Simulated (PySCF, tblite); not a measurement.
**C₄H₁₃AlN₂S: geometry, infrared bands and NMR shifts**

Wanted: the infrared bands and NMR shifts of C₄H₁₃AlN₂S (`C[NH][Al]([S]C)[N](C)C`), by calculation.

Programs: tblite 0.8.0 and PySCF 2.14.0, with density-fitted response routines of our own. Each step states its level of theory. These are calculated values for one molecule in the gas phase, unless marked as measured. Atoms count from 0, in the outputs and in this text.

## Step 1: Starting geometry

21 atoms, charge 0, multiplicity 1; geometry from: force field or distance geometry start.

Bonds of the start (Å): C0–N1 1.43, N1–Al2 1.89, Al2–S3 2.26, S3–C4 1.83, Al2–N5 1.91, N5–C6 1.45, N5–C7 1.43, C0–H8 1.12, C0–H9 1.12, C0–H10 1.11, N1–H11 1.04, C4–H12 1.11, C4–H13 1.11, C4–H14 1.12, C6–H15 1.11, C6–H16 1.12, C6–H17 1.12, C7–H18 1.11, C7–H19 1.11, C7–H20 1.12.

## Step 2: Optimising the geometry with GFN2-xTB

Job settings and geometry (Å):

```
{"job": {"kind": "relax", "xc": "GFN2-xTB", "basis": "xTB"}, "charge": 0, "multiplicity": 1}
C      0.979000     2.663600     0.000100
N      1.392500     1.394200    -0.515200
Al     0.148300    -0.005800    -0.257800
S      0.835200    -2.125500    -0.644000
C      2.573900    -2.168600    -0.080700
N     -1.664000     0.247700     0.306100
C     -1.816100    -0.552900     1.505200
C     -2.554500    -0.148100    -0.743900
H      0.285100     3.138500    -0.734000
H      0.539700     2.626900     1.027600
H      1.849200     3.352200     0.057200
H      2.360700     1.123000    -0.252300
H      2.651000    -2.272300     1.023000
H      3.155200    -2.968800    -0.577100
H      3.035500    -1.197600    -0.389600
H     -2.780600    -0.395600     2.028900
H     -1.000100    -0.248200     2.201500
H     -1.646400    -1.638700     1.273400
H     -3.556500     0.317000    -0.672100
H     -2.088500     0.130100    -1.707000
H     -2.707600    -1.254200    -0.695000
```

Launch:

```bash
OMP_NUM_THREADS=1 python probes_run.py task.json out
```

One launch serves the whole session: the jobs run in the order shown.

What it wrote:

```text
step      E/eV     max force
  0    -689.97145    2.357
  1    -690.19076    1.072
  2    -690.28430    0.684
  3    -690.34035    0.713
  4    -690.40539    0.606
  5    -690.44480    0.435
  6    -690.48098    0.466
  7    -690.51759    0.483
  8    -690.54973    0.460
  9    -690.57251    0.312
 10    -690.58826    0.267
 11    -690.60424    0.335
 12    -690.62086    0.421
 13    -690.63735    0.327
 14    -690.65274    0.265
 15    -690.66594    0.272
 16    -690.67690    0.319
 17    -690.68478    0.254
 18    -690.68935    0.131
 19    -690.69276    0.141
 20    -690.69639    0.187
 21    -690.70108    0.257
 22    -690.70697    0.262
 23    -690.71321    0.249
 24    -690.71867    0.170
 25    -690.72442    0.231
 26    -690.73240    0.290
 27    -690.74100    0.227
 28    -690.74753    0.166
 29    -690.75280    0.159
 30    -690.75664    0.126
 31    -690.75946    0.115
 32    -690.76119    0.070
 33    -690.76229    0.070
 34    -690.76344    0.068
 35    -690.76494    0.093
 36    -690.76674    0.098
 37    -690.76863    0.101
 38    -690.77067    0.117
 39    -690.77332    0.135
 40    -690.77734    0.155
 41    -690.78312    0.171
 42    -690.78984    0.215
 43    -690.79597    0.178
 44    -690.80117    0.179
 45    -690.79953    0.366
 46    -690.80908    0.166
 47    -690.81301    0.159
 48    -690.82371    0.195
 49    -690.82746    0.196
 50    -690.84267    0.310
 51    -690.85680    0.396
 52    -690.86739    0.389
 53    -690.87871    0.804
 54    -690.89178    0.232
 55    -690.89760    0.299
 56    -690.90326    0.224
 57    -690.91049    0.138
 58    -690.91458    0.125
 59    -690.91776    0.099
 60    -690.91928    0.112
 61    -690.92060    0.116
 62    -690.92218    0.107
 63    -690.92363    0.084
 64    -690.92476    0.076
 65    -690.92586    0.083
 66    -690.92726    0.103
 67    -690.92934    0.107
 68    -690.93182    0.138
 69    -690.93422    0.135
 70    -690.93640    0.094
 71    -690.93844    0.121
 72    -690.94035    0.158
 73    -690.94208    0.101
 74    -690.94372    0.108
 75    -690.94514    0.083
 76    -690.94650    0.087
 77    -690.94817    0.124
 78    -690.95025    0.146
 79    -690.95226    0.179
 80    -690.95430    0.092
 81    -690.95573    0.051
 82    -690.95645    0.058
 83    -690.95727    0.096
 84    -690.95882    0.129
 85    -690.96066    0.114
 86    -690.96227    0.086
 87    -690.96343    0.061
 88    -690.96432    0.088
 89    -690.96520    0.086
 90    -690.96587    0.052
 91    -690.96626    0.044
 92    -690.96654    0.038
 93    -690.96693    0.047
 94    -690.96747    0.054
 95    -690.96808    0.062
 96    -690.96860    0.053
 97    -690.96913    0.055
 98    -690.96976    0.051
 99    -690.97059    0.064
100    -690.97133    0.054
101    -690.97196    0.047
102    -690.97251    0.061
103    -690.97313    0.074
104    -690.97393    0.081
105    -690.97509    0.086
106    -690.97699    0.143
107    -690.98000    0.180
108    -690.98437    0.204
109    -690.98883    0.175
110    -690.99220    0.152
111    -690.99507    0.114
112    -690.99686    0.218
113    -691.00014    0.141
114    -691.00352    0.160
115    -691.00732    0.173
116    -691.01080    0.172
117    -691.01373    0.126
118    -691.01761    0.132
119    -691.02177    0.152
120    -691.02552    0.166
121    -691.02753    0.155
122    -691.02708    0.199
123    -691.03066    0.263
124    -691.03134    0.138
125    -691.03334    0.116
126    -691.03381    0.162
127    -691.03521    0.060
128    -691.03629    0.066
129    -691.03720    0.074
130    -691.03825    0.094
131    -691.03966    0.098
132    -691.04173    0.099
133    -691.04462    0.135
134    -691.04801    0.145
135    -691.05146    0.134
136    -691.05462    0.107
137    -691.05759    0.114
138    -691.06138    0.142
139    -691.06555    0.133
140    -691.06805    0.123
141    -691.07009    0.144
142    -691.07252    0.129
143    -691.07449    0.132
144    -691.07646    0.095
145    -691.07805    0.090
146    -691.07948    0.092
147    -691.08097    0.083
148    -691.08230    0.104
149    -691.08316    0.105
150    -691.08465    0.096
151    -691.08629    0.081
152    -691.08837    0.060
153    -691.08972    0.075
154    -691.09082    0.092
155    -691.09183    0.079
156    -691.09273    0.066
157    -691.09349    0.065
158    -691.09437    0.072
159    -691.09549    0.079
160    -691.09667    0.083
161    -691.09758    0.062
162    -691.09828    0.063
163    -691.09904    0.072
164    -691.10003    0.058
165    -691.10096    0.055
166    -691.10142    0.057
167    -691.10181    0.059
168    -691.10248    0.067
169    -691.10356    0.075
170    -691.10474    0.082
171    -691.10569    0.070
172    -691.10645    0.070
173    -691.10721    0.067
174    -691.10824    0.066
175    -691.10910    0.073
176    -691.10979    0.050
177    -691.11039    0.056
178    -691.11096    0.058
179    -691.11157    0.075
180    -691.11208    0.057
181    -691.11259    0.046
182    -691.11322    0.050
183    -691.11395    0.058
184    -691.11468    0.053
185    -691.11544    0.066
186    -691.11629    0.059
187    -691.11711    0.067
188    -691.11779    0.056
189    -691.11817    0.040
190    -691.11839    0.036
191    -691.11857    0.035
192    -691.11879    0.038
193    -691.11902    0.039
194    -691.11929    0.035
195    -691.11957    0.038
196    -691.11984    0.036
197    -691.12009    0.038
198    -691.12035    0.038
199    -691.12072    0.043
200    -691.12126    0.063
201    -691.12188    0.069
202    -691.12243    0.049
203    -691.12290    0.043
204    -691.12324    0.032
205    -691.12348    0.037
206    -691.12361    0.025
207    -691.12367    0.022
208    -691.12370    0.013
209    -691.12373    0.011
210    -691.12378    0.012
211    -691.12381    0.015
212    -691.12389    0.018
213    -691.12398    0.021
214    -691.12411    0.024
215    -691.12425    0.024
216    -691.12439    0.024
217    -691.12452    0.022
218    -691.12467    0.023
219    -691.12483    0.025
220    -691.12500    0.029
221    -691.12520    0.036
222    -691.12546    0.042
223    -691.12576    0.036
224    -691.12597    0.029
225    -691.12607    0.025
226    -691.12613    0.013
227    -691.12616    0.012
228    -691.12618    0.013
229    -691.12620    0.011
230    -691.12623    0.010
231    -691.12625    0.009
```

Hardware: 1 thread of Intel Xeon 6975P-C, shared host.

The steps of the relaxation: (not every step is listed)

```csv
step,energy from step 0 (eV),largest force (eV/Å)
0,0.0000,2.3570
1,-0.2193,1.0722
2,-0.3129,0.6836
3,-0.3689,0.7125
4,-0.4339,0.6056
5,-0.4733,0.4346
6,-0.5095,0.4664
7,-0.5461,0.4835
8,-0.5783,0.4598
29,-0.7813,0.1592
50,-0.8712,0.3097
71,-0.9670,0.1209
92,-0.9951,0.0383
113,-1.0287,0.1407
134,-1.0766,0.1449
155,-1.1204,0.0792
176,-1.1383,0.0505
197,-1.1486,0.0379
218,-1.1532,0.0234
226,-1.1547,0.0129
227,-1.1547,0.0123
228,-1.1547,0.0133
229,-1.1548,0.0109
230,-1.1548,0.0103
231,-1.1548,0.0088
```

Close pairs (by a distance rule), those that changed most:

```csv
bond,before (Å),after (Å),change (Å)
Al2–N5,1.915,1.796,-0.119
N1–Al2,1.891,1.788,-0.103
Al2–S3,2.261,2.208,-0.053
C4–H14,1.119,1.086,-0.033
C0–H9,1.118,1.088,-0.030
C6–H17,1.123,1.096,-0.027
C0–N1,1.431,1.457,+0.026
C4–H12,1.111,1.085,-0.026
```

The end geometry stands in the next job.

## Step 3: Infrared spectrum with GFN2-xTB

Job settings and geometry (Å):

```
{"job": {"kind": "ir", "xc": "GFN2-xTB", "basis": "xTB"}, "charge": 0, "multiplicity": 1}
C      0.905803     2.403230    -0.795203
N      1.193171     0.985586    -0.619355
Al     0.236662    -0.335325     0.113710
S      1.294987    -2.190967     0.673940
C      3.041043    -1.771198     0.291655
N     -1.529083    -0.322987     0.442609
C     -2.189270    -1.352857     1.227816
C     -2.456616     0.679395    -0.040286
H      0.731935     2.656606    -1.846245
H      0.012447     2.656531    -0.228197
H      1.731479     3.019790    -0.425618
H      2.054281     0.754218    -1.107430
H      3.652900    -2.446537     0.881291
H      3.232009    -1.932089    -0.765063
H      3.254475    -0.742949     0.567657
H     -2.656611    -0.928905     2.124380
H     -1.450317    -2.095901     1.533397
H     -2.967726    -1.854548     0.641550
H     -2.928199     1.221927     0.788663
H     -1.919686     1.391629    -0.664749
H     -3.252606     0.222294    -0.640290
```

What it wrote:

```text
mode    cm-1     km/mol
  1      43.0      1.61
  2      44.3      0.58
  3      60.8      4.24
  4      80.4      1.66
  5     102.9      0.19
  6     110.8      0.45
  7     141.4      0.39
  8     146.6      1.80
  9     179.3      8.04
 10     183.3      2.36
 11     234.6     13.67
 12     244.1     12.49
 13     257.2     11.61
 14     291.8     18.41
 15     326.7      2.91
 16     450.6     44.20
 17     476.7     70.15
 18     615.0    105.91
 19     702.3      0.72
 20     734.7     93.72
 21     930.8      1.46
 22     943.2      2.91
 23     987.2    110.90
 24    1018.6     42.36
 25    1042.3      0.48
 26    1090.2      0.03
 27    1106.0      0.74
 28    1121.5     91.19
 29    1122.1      3.95
 30    1172.5     37.93
 31    1257.7     25.91
 32    1309.4      8.50
 33    1321.0     39.45
 34    1405.6      1.36
 35    1413.7      0.30
 36    1417.9      5.55
 37    1448.4      4.89
 38    1457.8      4.64
 39    1468.3      1.38
 40    1480.4      5.23
 41    1494.5      3.14
 42    1497.5      7.13
 43    1501.0      2.18
 44    1507.2      1.84
 45    2881.5     69.38
 46    2892.1     49.58
 47    2912.5     43.09
 48    2913.3     70.28
 49    2922.1    136.60
 50    2938.0     85.90
 51    2977.0     37.58
 52    3008.7     31.93
 53    3020.9      4.77
 54    3021.8     23.43
 55    3030.9      7.66
 56    3047.9      3.47
 57    3332.3      7.54
```

The strongest bands and the atoms that carry them (share of the mass-weighted mode):

```csv
cm⁻¹,km/mol,atoms
477,70.2,"H11 78 %, N1 13 %"
615,105.9,"Al2 49 %, C7 10 %"
735,93.7,"Al2 49 %, N1 18 %"
987,110.9,"N5 22 %, C6 20 %, C7 17 %, H19 17 %"
1122,91.2,"N1 45 %, C0 37 %"
2913,70.3,"H8 57 %, H10 32 %"
2922,136.6,"H17 49 %, H15 36 %"
2938,85.9,"H10 61 %, H8 35 %"
```

## Step 4: Shielding tensors: PBE0/pcSseg-1

Same as in step 3 but for these lines:

```diff
@@ -1,2 +1,2 @@
-{"job": {"kind": "ir", "xc": "GFN2-xTB", "basis": "xTB"}, "charge": 0, "multiplicity": 1}
+{"job": {"kind": "nmr", "xc": "PBE0", "basis": "pcSseg-1"}, "charge": 0, "multiplicity": 1}
 C      0.905803     2.403230    -0.795203
```

With the program's defaults for keys left out, this is: GIAO PBE0/pcSseg-1 NMR shielding, non-relativistic, gas phase.

What it wrote:

```text
coarse grid: 17776 points
cycle   1  E = -909.7018141294  dE =  4.933e-01  |g| = 5.578e-01  |ddm| = 3.969e+00
cycle   2  E = -909.6465730022  dE =  5.524e-02  |g| = 7.660e-01  |ddm| = 1.132e+00
cycle   3  E = -909.7784243517  dE = -1.319e-01  |g| = 9.124e-02  |ddm| = 6.510e-01
cycle   4  E = -909.7801662802  dE = -1.742e-03  |g| = 3.363e-02  |ddm| = 1.114e-01
cycle   5  E = -909.7804058038  dE = -2.395e-04  |g| = 7.753e-03  |ddm| = 3.388e-02
cycle   6  E = -909.7804164292  dE = -1.063e-05  |g| = 3.985e-03  |ddm| = 9.802e-03
cycle   7  E = -909.7804197241  dE = -3.295e-06  |g| = 7.839e-04  |ddm| = 3.409e-03
final grid: 160288 points
cycle   8  E = -909.8250472018  dE = -3.488e-05  |g| = 1.107e-02  |ddm| = 2.887e-02
cycle   9  E = -909.8250256799  dE =  2.152e-05  |g| = 1.453e-02  |ddm| = 1.996e-02
cycle  10  E = -909.8250769953  dE = -5.132e-05  |g| = 1.524e-03  |ddm| = 1.207e-02
cycle  11  E = -909.8250774677  dE = -4.724e-07  |g| = 2.305e-04  |ddm| = 1.048e-03
cycle  12  E = -909.8250774779  dE = -1.021e-08  |g| = 8.378e-05  |ddm| = 2.863e-04
cycle  13  E = -909.8250774795  dE = -1.648e-09  |g| = 3.416e-05  |ddm| = 1.140e-04
cycle  14  E = -909.8250774798  dE = -2.588e-10  |g| = 7.599e-06  |ddm| = 2.859e-05
converged SCF energy = -909.8250774798

GIAO shielding tensors (ppm)
atom      isotropic    diamagn.    paramagn.     s11        s22        s33       span
  0 C      151.694     242.344     -90.651    126.480    144.559    184.042     57.562
  1 N      239.900     325.066     -85.165    223.959    244.797    250.945     26.986
  2 Al     401.371     802.690    -401.318    380.159    407.878    416.077     35.918
  3 S      723.397    1061.972    -338.574    645.441    660.368    864.384    218.944
  4 C      175.394     250.673     -75.279    166.963    167.831    191.390     24.427
  5 N      223.791     329.800    -106.009    189.229    221.300    260.845     71.616
  6 C      143.889     243.767     -99.878    118.974    130.706    181.988     63.014
  7 C      143.428     245.105    -101.677    117.939    129.950    182.395     64.456
  8 H       28.597      28.388       0.209     23.582     26.178     36.030     12.448
  9 H       28.729      30.655      -1.925     23.926     28.585     33.677      9.751
 10 H       28.635      27.817       0.819     23.161     26.688     36.058     12.898
 11 H       31.403      35.108      -3.705     21.728     32.645     39.836     18.107
 12 H       29.689      28.792       0.897     23.332     27.132     38.604     15.272
 13 H       29.732      30.852      -1.120     24.321     27.151     37.725     13.403
 14 H       29.672      32.055      -2.383     23.398     29.465     36.153     12.755
 15 H       29.177      28.847       0.330     24.808     26.613     36.111     11.303
 16 H       28.605      30.696      -2.090     22.100     30.835     32.882     10.782
 17 H       29.302      28.932       0.370     25.103     26.731     36.071     10.968
 18 H       28.976      29.579      -0.603     24.617     26.553     35.759     11.142
 19 H       28.370      32.015      -3.645     22.829     28.864     33.418     10.589
 20 H       29.107      29.617      -0.510     24.767     26.591     35.963     11.196
```

Run time: 37 s. Hardware: 1 thread of Intel Xeon 6975P-C, shared host; peak memory 0.97 GiB.

Shifts follow as δ = σ(reference) − σ, with reference shieldings (ppm) from runs at the same level and on the same kind of geometry: 1H TMS 31.72, 13C TMS 186.9, 15N NH3 267.7, 33S CS2 504, 27Al AlH4- 490.0. The references are single molecules in the gas phase, so shifts against H2O, NH3, PH3, H3PO4 or CFCl3 are not on the usual liquid scales and can be off by tens of ppm. Shifts against hydride references such as AlH4− lie on their own scale. Atoms listed in one row are averaged.

```csv
atoms,environment,σ (ppm),δ (ppm)
"C6, C7",methyl carbon bonded to N,143.7,43.3
C0,methyl carbon bonded to N,151.7,35.2
C4,methyl carbon bonded to S,175.4,11.5
"H8, H9, H10",hydrogen on a methyl carbon bonded to N,28.65,3.06
"H15, H16, H17, H18, H19, H20",hydrogen on a methyl carbon bonded to N,28.92,2.79
"H12, H13, H14",hydrogen on a methyl carbon bonded to S,29.70,2.02
H11,"hydrogen on a nitrogen bonded to C, Al",31.40,0.31
N5,"nitrogen bonded to 2 C, Al",223.8,43.9
N1,"nitrogen bonded to C, Al, H",239.9,27.8
Al2,"aluminium bonded to 2 N, S",401.4,88.6
S3,"sulfur bonded to C, Al",723,-220
```

The run also stored atomic charges by several schemes (e):

```csv
atoms,Mulliken,IAO,Hirshfeld,ESP fit
C0,-0.08,-0.28,-0.07,-0.15
N1,-0.79,-0.70,-0.31,-0.50
Al2,1.09,0.93,0.50,0.60
S3,-0.42,-0.26,-0.18,-0.41
C4,-0.39,-0.48,-0.12,-0.24
N5,-0.88,-0.53,-0.23,-0.17
"C6, C7",-0.06,-0.29,-0.08,-0.33
```

Mayer bond orders: C0–N1 0.96, N1–Al2 0.95, Al2–S3 0.93, S3–C4 1.00, Al2–N5 0.94, N5–C6 0.95, N5–C7 0.96.

## Step 5: Summary of results

```
                                                               quantity                       value
                              strongest single infrared mode (GFN2-xTB)       2922 cm⁻¹, 137 km/mol
                                           zero-point energy (GFN2-xTB)              107.0 kcal/mol
13C shifts against TMS (PBE0/pcSseg-1, means over atoms taken as alike)        43.3, 35.2, 11.5 ppm
 1H shifts against TMS (PBE0/pcSseg-1, means over atoms taken as alike)  3.06, 2.79, 2.02, 0.31 ppm
                                 15N shifts against NH3 (PBE0/pcSseg-1)              43.9, 27.8 ppm
                              27Al shifts against AlH4- (PBE0/pcSseg-1)                    88.6 ppm
                                 33S shifts against CS2 (PBE0/pcSseg-1)                    -220 ppm
```

The optimisation took 231 steps and gained 1.155 eV; among the close pairs (by a distance rule), Al2–N5 changed most, from 1.915 to 1.796 Å. No mode is imaginary among the 57: a minimum at this level. The strongest single mode, at 2922 cm⁻¹, moves mainly H17 and H15. Unscaled tight-binding wavenumbers are off by several per cent, some by more. Its intensities can rank the bands wrongly. At PBE0/pcSseg-1: The widest tensor belongs to S3: span 219 ppm, with a paramagnetic part of -339 ppm.
